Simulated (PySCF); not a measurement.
# CCSD(T)/STO-3G run of InH2Cl (SMILES [H][In]([H])[Cl])

Aim: the vertical singlet–triplet gap of InH2Cl at CCSD(T)/STO-3G, from 2 runs. Input form: a Python script.

Program for the calculation: PySCF 2.14.0.

3 further runs of the same task are left out: 3 set aside as unsound or not needed.

## (1) The molecule

InH2Cl has 4 atoms, charge 0, and is taken as a singlet. SMILES: `[H][In]([H])[Cl]`. The shape comes from GFN2-xTB, which is rough for such elements, and wasn't checked as a minimum.

Bond lengths: In1–Cl4 2.278 Å, In1–H2 1.713 Å, In1–H3 1.713 Å. Angles: H2–In1–Cl4 120.3°, H3–In1–Cl4 120.3°, H2–In1–H3 119.4°.

## (2) A single-point energy at CCSD(T)/STO-3G

Input file input.py:

```python
from pyscf import gto, scf, cc

molecule = gto.M(
    atom='''
In     0.132678     0.222704    -0.000699
H      3.369401     0.191580     0.021486
H     -1.426894     3.058484    -0.037549
Cl    -2.075184    -3.472787     0.016762
''',
    charge=0,
    max_memory=1860,
    spin=0,
    basis='sto-3g',
    verbose=3,
    unit='bohr',
)

hf = scf.RHF(molecule)
hf.conv_tol = 1e-10
hf.kernel()
if not hf.converged:
    hf = hf.newton().run(hf.mo_coeff, hf.mo_occ)

mycc = cc.CCSD(hf, frozen=23)
mycc.kernel()
e_t = mycc.ccsd_t()
e_tot = mycc.e_tot + e_t
print(f'total energy: {e_tot:.8f} hartree')
```

Started as:

```bash
$ OMP_NUM_THREADS=1 python input.py
```

The log of the run:

```text
converged SCF energy = -6138.69151320312
E(CCSD) = -6138.736558594929  E_corr = -0.04504539180777317
CCSD(T) correction = -0.000787162406555062
total energy: -6138.73734576 hartree
```

Run time: 1.1 s. Hardware: 1 thread of Intel Xeon Platinum 8488C (Sapphire Rapids), shared host; peak memory 0.11 GiB.

## (3) The triplet, same level

Input file calc.py:

```python
from pyscf import gto, cc

mol = gto.Mole()
mol.atom = '''
In     0.132678     0.222704    -0.000699
H      3.369401     0.191580     0.021486
H     -1.426894     3.058484    -0.037549
Cl    -2.075184    -3.472787     0.016762
'''
mol.verbose = 3
mol.spin = 2
mol.basis = 'sto-3g'
mol.max_memory = 1860
mol.unit = 'bohr'
mol.build()

myscf = mol.UHF()
myscf.conv_tol = 1e-10
myscf.kernel()
if not myscf.converged:
    myscf = myscf.newton().run(myscf.mo_coeff, myscf.mo_occ)

mycc = cc.CCSD(myscf, frozen=23)
mycc.kernel()
e_t = mycc.ccsd_t()
e_tot = mycc.e_tot + e_t
print('E(%s) = %.9f' % ('CCSD(T)', e_tot))
```

Started as:

```bash
$ OMP_NUM_THREADS=1 python calc.py
```

The log of the run:

```text
WARN: HOMO -0.238680743639969 >= LUMO -0.589046860443982

converged SCF energy = -6138.46358890903  <S^2> = 2.0365871  2S+1 = 3.024293
E(UCCSD) = -6138.523724783673  E_corr = -0.0601358746441303
UCCSD(T) correction = -0.00186272151114301
E(CCSD(T)) = -6138.525587505
```

It took 1.6 s on 1 thread of Intel Xeon Platinum 8488C (Sapphire Rapids), shared host; peak memory 0.12 GiB.

## (4) What came out

At CCSD(T)/STO-3G, 23 core orbitals frozen:

| quantity | value |
| --- | --- |
| singlet: total energy | -6138.73735 Eh |
| singlet: dipole moment (Hartree–Fock density) | 2.76 D |
| singlet: HOMO energy (Hartree–Fock orbitals) | -8.72 eV |
| singlet: LUMO energy (Hartree–Fock orbitals) | 5.14 eV |
| singlet: HOMO–LUMO gap (Hartree–Fock orbitals) | 13.87 eV |
| singlet: correlation energy (23 core orbitals frozen) | -45.8 mEh |
| singlet: (T) correction | -0.79 mEh |
| singlet: T1 diagnostic | 0.007 |
| triplet: total energy | -6138.52559 Eh |
| triplet: dipole moment (Hartree–Fock density) | 3.92 D |
| triplet: HOMO energy (Hartree–Fock orbitals) (highest over α and β) | -2.61 eV |
| triplet: LUMO energy (Hartree–Fock orbitals) (lowest over α and β) | -0.78 eV |
| triplet: correlation energy (23 core orbitals frozen) | -62.0 mEh |
| triplet: (T) correction | -1.86 mEh |
| triplet: ⟨S²⟩ of the reference determinant | 2.037 |
| triplet: T1 diagnostic | 0.029 |
| vertical energy of the triplet above the singlet | 5.762 eV |

At this shape the triplet lies 5.76 eV (133 kcal/mol) above the singlet. In a minimal basis such a difference can be off by several eV, whatever the method. The triples (singlet) make up 1.7 % of the correlation energy. Relativity is left out (singlet) although the molecule holds a heavy atom. Mulliken charges (triplet) of the mean-field density run from -0.44 on Cl4 to +0.46 on In1. The triples (triplet) make up 3.0 % of the correlation energy.
